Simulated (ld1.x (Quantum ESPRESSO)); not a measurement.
# A PAW potential for protactinium, from input to tests

Do these settings give a usable potential? It is generated, then checked for transferability, scattering, ghosts and hardness.

The numbers are computed with ld1.x (Quantum ESPRESSO) 7.5 (PBEsol, scalar-relativistic, spin-unpolarised reference atom).

**1. The atom and the settings**

Typed settings, in words:

```
element                 : protactinium (Pa, Z = 91)
type                    : PAW
frozen core             : [Xe] 4f14 5d10
valence charge          : 13
reference configuration : 5f2 6s2 6p6 6d1.5 7s1.5 7p0
partial waves           : 6s (bound): rcut 2.05, rcutus 2.65 bohr; 7s (bound): rcut 2.05, rcutus 2.65 bohr; 6p (bound): rcut 2.45, rcutus 2.95 bohr; 7p (bound, empty): rcut 2.45, rcutus 2.95 bohr; 6d (bound): rcut 3.60, rcutus 4.15 bohr; 6d channel at 2.7 Ry: rcut 3.60, rcutus 4.15 bohr; 5f (bound): rcut 1.70, rcutus 1.95 bohr; 5f channel at 1.15 Ry: rcut 1.70, rcutus 1.95 bohr
local potential         : all-electron potential smoothed inside 4.10 bohr (lloc = -1)
core correction         : Bessel-smoothed model core inside 1.10 bohr
augmentation charge     : BESSEL, radius 1.35 bohr
```

The nodes and maxima of the atom's own shells, from an earlier all-electron run, set the scale for the radii.

All-electron outer shells of the reference configuration (PBEsol, scalar-relativistic, ld1.x):

```json
{"shell": "5p", "level (eV)": "-196.42", "outermost node (bohr)": "0.41", "outermost maximum (bohr)": "0.71"}
{"shell": "5d", "level (eV)": "-92.64", "outermost node (bohr)": "0.43", "outermost maximum (bohr)": "0.82"}
{"shell": "6s", "level (eV)": "-45.29", "outermost node (bohr)": "0.80", "outermost maximum (bohr)": "1.39"}
{"shell": "6p", "level (eV)": "-22.01", "outermost node (bohr)": "0.91", "outermost maximum (bohr)": "1.65"}
{"shell": "7s", "level (eV)": "-4.02", "outermost node (bohr)": "1.80", "outermost maximum (bohr)": "3.58"}
{"shell": "6d", "level (eV)": "-2.15", "outermost node (bohr)": "1.10", "outermost maximum (bohr)": "2.49"}
{"shell": "5f", "level (eV)": "-1.96", "outermost node (bohr)": "0.45", "outermost maximum (bohr)": "1.11"}
{"shell": "7p", "level (eV)": "-1.07", "outermost node (bohr)": "2.27", "outermost maximum (bohr)": "5.09"}
```

**2. Generating the potential**

Input file Pa.in:

```
 &input
   title='Pa', zed=91., rel=1, dft='PBESOL', iswitch=3,
   config='[Rn] 5f2 6d1.5 7s1.5 7p0',
   nld=4, rlderiv=4.50, eminld=-5.0, emaxld=5.0, deld=0.02
 /
 &inputp
   pseudotype=3, lpaw=.true., tm=.true., lloc=-1, rcloc=4.10,
   nlcc=.true., new_core_ps=.true., rcore=1.10,
   which_augfun='BESSEL', rmatch_augfun=1.35,
   file_pseudopw='Pa.UPF', file_wfcaegen='ae.wfc', file_wfcncgen='nc.wfc', file_beta='beta', file_chi='chi', file_wfcusgen='us.wfc'
 /
8
6S  1  0   2.00   0.00  2.05  2.65  0.0
7S  2  0   1.50   0.00  2.05  2.65  0.0
6P  2  1   6.00   0.00  2.45  2.95  0.0
7P  3  1   0.00   0.00  2.45  2.95  0.0
6D  3  2   1.50   0.00  3.60  4.15  0.0
6D  3  2   0.00   2.70  3.60  4.15  0.0
5F  4  3   2.00   0.00  1.70  1.95  0.0
5F  4  3   0.00   1.15  1.70  1.95  0.0
 &test
   configts(1)='5f2 6s2 6p6 6d1.5 7s1.5 7p0'
 /
```

Command:

```bash
$ ld1.x < Pa.in > Pa.out
```

What the program wrote to Pa.out (without the banner and most projector matrices):

```text
     Program LD1 v.7.5
     --------------------------- All-electron run ----------------------------

     Pa
     scalar relativistic calculation

     atomic number is 91.00
     dft =PBESOL   lsd =0 sic =0 latt =0  beta=0.20 tr2=1.0E-14
     Exchange-correlation= PBESOL
                           (   1   4  10   8   0   0   0)
     mesh =1291 r(mesh) = 100.90107 a.u. xmin = -7.00 dx = 0.01250
     1 Ry =  13.60569312 eV, c = 137.03599908

     n l     nl                  e(Ry)          e(Ha)          e(eV)
     1 0     1S 1( 2.00)     -8306.6441     -4153.3220   -113017.6500
     2 0     2S 1( 2.00)     -1546.6074      -773.3037    -21042.6662
     2 1     2P 1( 6.00)     -1288.9915      -644.4957    -17537.6226
     3 0     3S 1( 2.00)      -388.9314      -194.4657     -5291.6812
     3 1     3P 1( 6.00)      -317.2577      -158.6289     -4316.5112
     4 0     4S 1( 2.00)       -98.3037       -49.1518     -1337.4899
     4 1     4P 1( 6.00)       -74.8923       -37.4461     -1018.9614
     3 2     3D 1(10.00)      -254.2082      -127.1041     -3458.6794
     5 0     5S 1( 2.00)       -21.6235       -10.8117      -294.2020
     5 1     5P 1( 6.00)       -14.4365        -7.2182      -196.4179
     4 2     4D 1(10.00)       -51.0367       -25.5183      -694.3896
     6 0     6S 1( 2.00)        -3.3285        -1.6643       -45.2867
     5 2     5D 1(10.00)        -6.8091        -3.4045       -92.6419
     4 3     4F 1(14.00)       -25.6134       -12.8067      -348.4880
     6 1     6P 1( 6.00)        -1.6178        -0.8089       -22.0112
     5 3     5F 1( 2.00)        -0.1444        -0.0722        -1.9643
     6 2     6D 1( 1.50)        -0.1577        -0.0789        -2.1456
     7 0     7S 1( 1.50)        -0.2957        -0.1479        -4.0238
     7 1     7P 1( 0.00)        -0.0787        -0.0394        -1.0708

     final scf error:  2.1E-15 reached in  39 iterations

     Etot =  -54398.363214 Ry,  -27199.181607 Ha, -740127.436280 eV

     Ekin =   63764.113979 Ry,   31882.056989 Ha,  867554.967058 eV
     Encl = -137544.313657 Ry,  -68772.156828 Ha,-1871385.722425 eV
     Eh   =   20293.924046 Ry,   10146.962023 Ha,  276112.902829 eV
     Exc  =    -912.087582 Ry,    -456.043791 Ha,  -12409.583742 eV

     normalization and overlap integrals

     s(1S/1S) =  1.000000  <r> =   0.0139  <r2> =    0.0003  r(max) =   0.0082
     s(2S/2S) =  1.000000  <r> =   0.0582  <r2> =    0.0040  r(max) =   0.0492
     s(2P/2P) =  1.000000  <r> =   0.0541  <r2> =    0.0036  r(max) =   0.0419
     s(3S/3S) =  1.000000  <r> =   0.1502  <r2> =    0.0259  r(max) =   0.1390
     s(3P/3P) =  1.000000  <r> =   0.1543  <r2> =    0.0276  r(max) =   0.1407
     s(4S/4S) =  1.000000  <r> =   0.3259  <r2> =    0.1198  r(max) =   0.3093
     s(4P/4P) =  1.000000  <r> =   0.3507  <r2> =    0.1396  r(max) =   0.3293
     s(3D/3D) =  1.000000  <r> =   0.1403  <r2> =    0.0230  r(max) =   0.1152
     s(5S/5S) =  1.000000  <r> =   0.6817  <r2> =    0.5193  r(max) =   0.6467
     s(5P/5P) =  1.000000  <r> =   0.7680  <r2> =    0.6618  r(max) =   0.7147
     s(4D/4D) =  1.000000  <r> =   0.3643  <r2> =    0.1527  r(max) =   0.3334
     s(6S/6S) =  1.000000  <r> =   1.5090  <r2> =    2.5437  r(max) =   1.3863
     s(5D/5D) =  1.000000  <r> =   0.9068  <r2> =    0.9340  r(max) =   0.8201
     s(4F/4F) =  1.000000  <r> =   0.3623  <r2> =    0.1539  r(max) =   0.2906
     s(6P/6P) =  1.000000  <r> =   1.8673  <r2> =    3.9284  r(max) =   1.6514
     s(5F/5F) =  1.000000  <r> =   1.6303  <r2> =    3.4684  r(max) =   1.1070
     s(6D/6D) =  1.000000  <r> =   3.3980  <r2> =   13.9057  r(max) =   2.4946
     s(7S/7S) =  1.000000  <r> =   4.1609  <r2> =   19.5745  r(max) =   3.5846
     s(7P/7P) =  1.000000  <r> =   6.2392  <r2> =   44.8596  r(max) =   5.0868

     ------------------------ End of All-electron run ------------------------

     --------------------- Generating PAW atomic setup --------------------

      Generating local potential from pseudized AE potential:
      Matching radius rcloc =   4.1000

      Local pseudo, rcloc= 4.113 Estimated cut-off energy=     3.77 Ry

      Computing core charge for nlcc:

       r > 1.11 : true rho core
      Core charge pseudized with two Bessel functions
      Integrated core pseudo-charge :  28.84
      Wfc-us  6S rcutus= 2.623  Estimated cut-off energy=     8.31 Ry
      Wfc-us  7S rcutus= 2.623  Estimated cut-off energy=    16.79 Ry
      Wfc-us  6P rcutus= 2.972  Estimated cut-off energy=     9.77 Ry
      Wfc-us  7P rcutus= 2.972  Estimated cut-off energy=    18.02 Ry
      Wfc-us  6D rcutus= 4.113  Estimated cut-off energy=     6.86 Ry
      Wfc-us  6D rcutus= 4.113  Estimated cut-off energy=     9.25 Ry
      Wfc-us  5F rcutus= 1.943  Estimated cut-off energy=    41.82 Ry
      Wfc-us  5F rcutus= 1.943  Estimated cut-off energy=    61.19 Ry

     Required augmentation: BESSEL   radius:    1.350000
     Suggested rho cutoff for augmentation:  84.57 Ry

     Estimated PAW energy = -982.262314 Ryd

     The PAW screened D coefficients
   -10.48834    -4.56494     0.00000     0.00000     0.00000     0.00000
     0.00000     0.00000
    -4.56494    -3.38284     0.00000     0.00000     0.00000     0.00000
     0.00000     0.00000
     0.00000     0.00000    -4.66290    -1.91754     0.00000     0.00000
     0.00000     0.00000
     0.00000     0.00000    -1.91754    -1.33528     0.00000     0.00000
     0.00000     0.00000
     0.00000     0.00000     0.00000     0.00000    -0.67713     0.12411
     0.00000     0.00000
     0.00000     0.00000     0.00000     0.00000     0.12411     0.30117
     0.00000     0.00000
     0.00000     0.00000     0.00000     0.00000     0.00000     0.00000
    -5.57086    -2.84671
     0.00000     0.00000     0.00000     0.00000     0.00000     0.00000
    -2.84671    -2.53703

     The PAW descreened D coefficients (US)
    -6.93976    -1.65884     0.00000     0.00000     0.00000     0.00000
     0.00000     0.00000
    -1.65884    -1.36667     0.00000     0.00000     0.00000     0.00000
     0.00000     0.00000
     0.00000     0.00000    -4.55310    -0.85334     0.00000     0.00000
     0.00000     0.00000
     0.00000     0.00000    -0.85334    -0.48268     0.00000     0.00000
     0.00000     0.00000
     0.00000     0.00000     0.00000     0.00000    -1.29272    -0.60185
     0.00000     0.00000
     0.00000     0.00000     0.00000     0.00000    -0.60185    -0.08342
     0.00000     0.00000
     0.00000     0.00000     0.00000     0.00000     0.00000     0.00000
    -6.89703    -3.64331
     0.00000     0.00000     0.00000     0.00000     0.00000     0.00000
    -3.64331    -2.99089

     ------------------- End of pseudopotential generation -------------------

     [... the all-electron block is printed once more ...]


     Computing logarithmic derivative in   4.51728
     Computing logarithmic derivative in   4.51728
     Computing the partial wave expansion
     R is outside the sphere for l=    0 j= 0.00
     R is outside the sphere for l=    0 j= 0.00
     R is outside the sphere for l=    1 j= 0.00
     R is outside the sphere for l=    1 j= 0.00
     R is outside the sphere for l=    2 j= 0.00
     R is outside the sphere for l=    2 j= 0.00
     R is outside the sphere for l=    3 j= 0.00
     R is outside the sphere for l=    3 j= 0.00

     ---------------------- Testing the pseudopotential ----------------------

     Pa
     scalar relativistic calculation

     atomic number is 91.00   valence charge is 13.00
     dft = SLA  PW   PSX  PSC   lsd =0 sic =0 latt =0  beta=0.20 tr2=1.0E-14
     mesh =1291 r(mesh) = 100.90107 xmin = -7.00 dx = 0.01250

     n l     nl             e AE (Ry)        e PS (Ry)    De AE-PS (Ry)
     4 3     5F   1( 2.00)       -0.14437       -0.14435       -0.00002
     1 0     6S   1( 2.00)       -3.32851       -3.32849       -0.00002
     2 1     6P   1( 6.00)       -1.61779       -1.61778       -0.00001
     3 2     6D   1( 1.50)       -0.15770       -0.15770       -0.00000
     2 0     7S   1( 1.50)       -0.29575       -0.29575       -0.00000
     3 1     7P   1( 0.00)       -0.07871       -0.07871        0.00000

     eps = 3.9E-15  iter = 10

     Etot =  -54398.363214 Ry,  -27199.181607 Ha, -740127.436280 eV
     Etotps =  -982.262313 Ry,    -491.131156 Ha,  -13364.359596 eV

     Ekin =     177.784775 Ry,      88.892388 Ha,    2418.885095 eV
     Encl =    -319.853377 Ry,    -159.926688 Ha,   -4351.826890 eV
     Ehrt =      71.893959 Ry,      35.946979 Ha,     978.167142 eV
     Ecxc =    -912.087670 Ry,    -456.043835 Ha,  -12409.584944 eV
     (Ecc =     -82.328065 Ry,     -41.164032 Ha,   -1120.130384 eV)

     ---------------------- End of pseudopotential test ----------------------
```

Wall time 1.9 s (1 thread of Neoverse-V1, shared host). (Generation and the later configuration tests together.)

Partial waves on a coarse radial grid (AE all-electron, PS pseudo):

| r (bohr) | 7p AE | 7p PS |
| --- | --- | --- |
| 0.208 | -0.0446 | -0.0302 |
| 0.415 | 0.0182 | -0.1115 |
| 0.622 | 0.1145 | -0.2207 |
| 0.830 | 0.0343 | -0.3277 |
| 1.038 | -0.0856 | -0.4030 |
| 1.245 | -0.1651 | -0.4278 |
| 1.453 | -0.1908 | -0.3982 |
| 1.660 | -0.1729 | -0.3240 |
| 1.868 | -0.1266 | -0.2229 |
| 2.075 | -0.0651 | -0.1161 |
| 2.282 | 0.0023 | -0.0179 |
| 2.490 | 0.0701 | 0.0653 |
| 2.698 | 0.1344 | 0.1340 |
| 2.905 | 0.1929 | 0.1929 |
| 3.113 | 0.2452 | 0.2452 |
| 3.320 | 0.2907 | 0.2907 |
| 3.528 | 0.3298 | 0.3298 |
| 3.735 | 0.3624 | 0.3624 |
| 3.943 | 0.3892 | 0.3892 |
| 4.150 | 0.4102 | 0.4102 |
| 4.358 | 0.4262 | 0.4262 |
| 4.565 | 0.4375 | 0.4375 |
| 4.773 | 0.4446 | 0.4446 |
| 4.980 | 0.4479 | 0.4479 |
| 5.188 | 0.4479 | 0.4479 |
| 5.395 | 0.4451 | 0.4451 |

**3. Configuration tests**

Input file Pa.test.in:

```
 &input
   title='Pa', zed=91., rel=1, dft='PBESOL', iswitch=2,
   config='[Rn] 5f2 6d1.5 7s1.5 7p0'
 /
 &test
   file_pseudo='Pa.UPF', nconf=8,
   configts(1)='5f2 6s2 6p6 6d1.5 7s1.5 7p0',
   configts(2)='5f2 6s2 6p6 6d1 7s2 7p0',
   configts(3)='5f2 6s2 6p6 6d1 7s1 7p0',
   configts(4)='5f2 6s2 6p6 6d1 7s0 7p0',
   configts(5)='5f1 6s2 6p6 6d1 7s2 7p0',
   configts(6)='5f3 6s2 6p6 6d1 7s0 7p0',
   configts(7)='5f2 6s2 6p6 6d2 7s0 7p0',
   configts(8)='5f2 6s1 6p6 6d1 7s2 7p0'
 /
```

Command:

```bash
$ ld1.x < Pa.test.in > Pa.test.out
```

Pa.test.out, the pseudopotential blocks:

```text
     ---------------------- Testing the pseudopotential ----------------------

     Pa
     scalar relativistic calculation

     atomic number is 91.00   valence charge is 13.00
     dft =SLA  PW   PSX  PSC   lsd =0 sic =0 latt =0  beta=0.20 tr2=1.0E-14
     mesh =1291 r(mesh) = 100.90107 xmin = -7.00 dx = 0.01250

     n l     nl             e AE (Ry)        e PS (Ry)    De AE-PS (Ry)
     4 3     5F   1( 2.00)       -0.14437       -0.14435       -0.00002
     1 0     6S   1( 2.00)       -3.32851       -3.32849       -0.00002
     2 1     6P   1( 6.00)       -1.61779       -1.61778       -0.00001
     3 2     6D   1( 1.50)       -0.15770       -0.15770       -0.00000
     2 0     7S   1( 1.50)       -0.29575       -0.29575       -0.00000
     3 1     7P   1( 0.00)       -0.07871       -0.07871        0.00000

     eps = 8.7E-15  iter =  8

     Etot =  -54398.363214 Ry,  -27199.181607 Ha, -740127.436280 eV
     Etotps =  -982.262312 Ry,    -491.131156 Ha,  -13364.359579 eV

     Ekin =     177.784773 Ry,      88.892387 Ha,    2418.885065 eV
     Encl =    -319.853373 Ry,    -159.926686 Ha,   -4351.826834 eV
     Ehrt =      71.893958 Ry,      35.946979 Ha,     978.167131 eV
     Ecxc =    -912.087670 Ry,    -456.043835 Ha,  -12409.584941 eV
     (Ecc =     -82.328065 Ry,     -41.164032 Ha,   -1120.130384 eV)

     ---------------------- End of pseudopotential test ----------------------
```

7 tests gave no usable energy difference (5f2 6s2 6p6 6d1 7s2 7p0; 5f2 6s2 6p6 6d1 7s1 7p0; 5f2 6s2 6p6 6d1 7s0 7p0; 5f1 6s2 6p6 6d1 7s2 7p0; others); the test run stopped with "negative rho".

**4. Does it scatter like the atom?**

Taken from the files of the generation run. The phase is arctan(r·u′/u) with u = r·R, unwrapped, with energies in Ry. A pole is an energy at which the radial function vanishes at the test radius. The pseudo phase is shifted by a multiple of π to meet the all-electron one at the reference energy. Levels narrower than the energy grid can be missing from the poles. The last column is the largest difference on the grid between −1 and +1 Ry.

| channel | radius (bohr) | reference (Ry) | poles AE | poles PS | window around the reference with phases within 0.05 rad (Ry) | largest difference near zero (rad) |
| --- | --- | --- | --- | --- | --- | --- |
| s | 4.52 | -0.30 | -3.33, 0.22, 3.22 | -3.33, 0.22, 3.58 | below 1.1 | 0.023 |
| p | 4.52 | -0.08 | -1.60, 0.97, 4.28 | -1.60, 0.99, 4.87 | below 2.0 | 0.004 |
| d | 4.52 | -0.16 | 0.04, 2.27 | 0.05, 2.28 | below 0.6 | 0.347 |
| f | 4.52 | -0.14 | -0.12, 1.61, 4.33 | -0.12, 1.62, 4.94 | below 2.4 | 0.009 |

Phases (rad) along the scan:

| E (Ry) | d AE | d PS | p AE | p PS |
| --- | --- | --- | --- | --- |
| -5.00 | 1.471 | 1.471 | 1.468 | 1.468 |
| -4.48 | 1.465 | 1.465 | 1.462 | 1.462 |
| -3.96 | 1.458 | 1.458 | 1.455 | 1.455 |
| -3.44 | 1.450 | 1.450 | 1.445 | 1.445 |
| -2.92 | 1.439 | 1.439 | 1.433 | 1.433 |
| -2.40 | 1.424 | 1.425 | 1.415 | 1.415 |
| -1.88 | 1.404 | 1.405 | 1.383 | 1.383 |
| -1.36 | 1.371 | 1.372 | -1.767 | -1.767 |
| -0.84 | 1.300 | 1.303 | -1.850 | -1.850 |
| -0.32 | 0.790 | 0.799 | -2.104 | -2.104 |
| 0.20 | -1.695 | -1.685 | -4.091 | -4.090 |
| 0.72 | -2.118 | -2.041 | -4.638 | -4.636 |
| 1.24 | -4.242 | -4.134 | -4.771 | -4.765 |
| 1.76 | -4.609 | -4.598 | -4.899 | -4.876 |
| 2.28 | -4.713 | -4.712 | -5.407 | -5.164 |
| 2.80 | -4.789 | -4.789 | -7.497 | -7.176 |
| 3.32 | -4.907 | -4.896 | -7.738 | -7.667 |
| 3.84 | -5.662 | -5.301 | -7.814 | -7.771 |
| 4.36 | -7.584 | -7.361 | -7.860 | -7.821 |
| 4.88 | -7.755 | -7.681 | -7.901 | -7.855 |

**5. Plane-wave convergence, by spherical Bessel functions**

A separate test, outside the generator: the pseudo-atom's Hamiltonian at the reference potential is diagonalised in spherical Bessel functions j_l(qr) that vanish at 20 bohr, with q² up to the cutoff.

All-electron valence levels (Ry): 6s -3.3285, 7s -0.2958, 6p -1.6178, 7p -0.0787, 6d -0.1577, 5f -0.1444. The lowest levels of each channel (Ry) by cutoff; the last column sums, over occupied levels, occupation times the distance from the level at 400 Ry. A positive value at high cutoff is not a bound level.

| cutoff (Ry) | s #1 | s #2 | p #1 | p #2 | d #1 | f #1 | Σ f·Δε (mRy) |
| --- | --- | --- | --- | --- | --- | --- | --- |
| 8 | -3.3275 | -0.2679 | -1.6157 | -0.0613 | -0.1577 | 0.0924 | 530.5 |
| 12 | -3.3281 | -0.2939 | -1.6174 | -0.0755 | -0.1577 | 0.0919 | 478.7 |
| 15 | -3.3284 | -0.2955 | -1.6177 | -0.0785 | -0.1578 | 0.0906 | 471.2 |
| 21 | -3.3285 | -0.2958 | -1.6178 | -0.0786 | -0.1578 | -0.0072 | 275.0 |
| 25 | -3.3285 | -0.2958 | -1.6178 | -0.0787 | -0.1578 | -0.0992 | 90.6 |
| 35 | -3.3285 | -0.2958 | -1.6178 | -0.0787 | -0.1578 | -0.1431 | 2.7 |
| 40 | -3.3285 | -0.2958 | -1.6178 | -0.0787 | -0.1578 | -0.1434 | 2.0 |
| 50 | -3.3285 | -0.2958 | -1.6178 | -0.0787 | -0.1578 | -0.1439 | 1.0 |
| 55 | -3.3285 | -0.2958 | -1.6178 | -0.0787 | -0.1578 | -0.1442 | 0.5 |
| 70 | -3.3285 | -0.2959 | -1.6178 | -0.0787 | -0.1578 | -0.1443 | 0.3 |
| 400 | -3.3285 | -0.2959 | -1.6178 | -0.0787 | -0.1578 | -0.1444 | 0.0 |

The sum stays within 10 mRy from 35 Ry and within 1 mRy from 55 Ry. The sum leaves out empty levels, which can need more. Ghost test: no level below the all-electron spectrum of its channel (s, p, d, f tested).

**6. What came out**

| quantity | value |
| --- | --- |
| cutoffs for 10 and 1 mRy, occupied levels | 35 Ry and 55 Ry |
| bound ghosts | none found |
| configuration tests | no usable energy difference |
| largest phase difference near zero energy, channels read | 0.347 rad |
| lowest eigenvalue of the overlap (Bessel basis) | 0.068 (p) |

The test run broke off, so later configurations gave nothing; no test gave an energy difference. It counts as soft on the atom at that tolerance, with 35 Ry needed at the looser tolerance. The slowest occupied level is 5f: taken alone it needs 40 Ry to come within 1 mRy, against 15 Ry for 7s. No bound ghost shows below the valence levels. Of the channels read, d scatters worst near zero energy, by up to 0.35 rad. All of this concerns the isolated atom, not yet a solid.
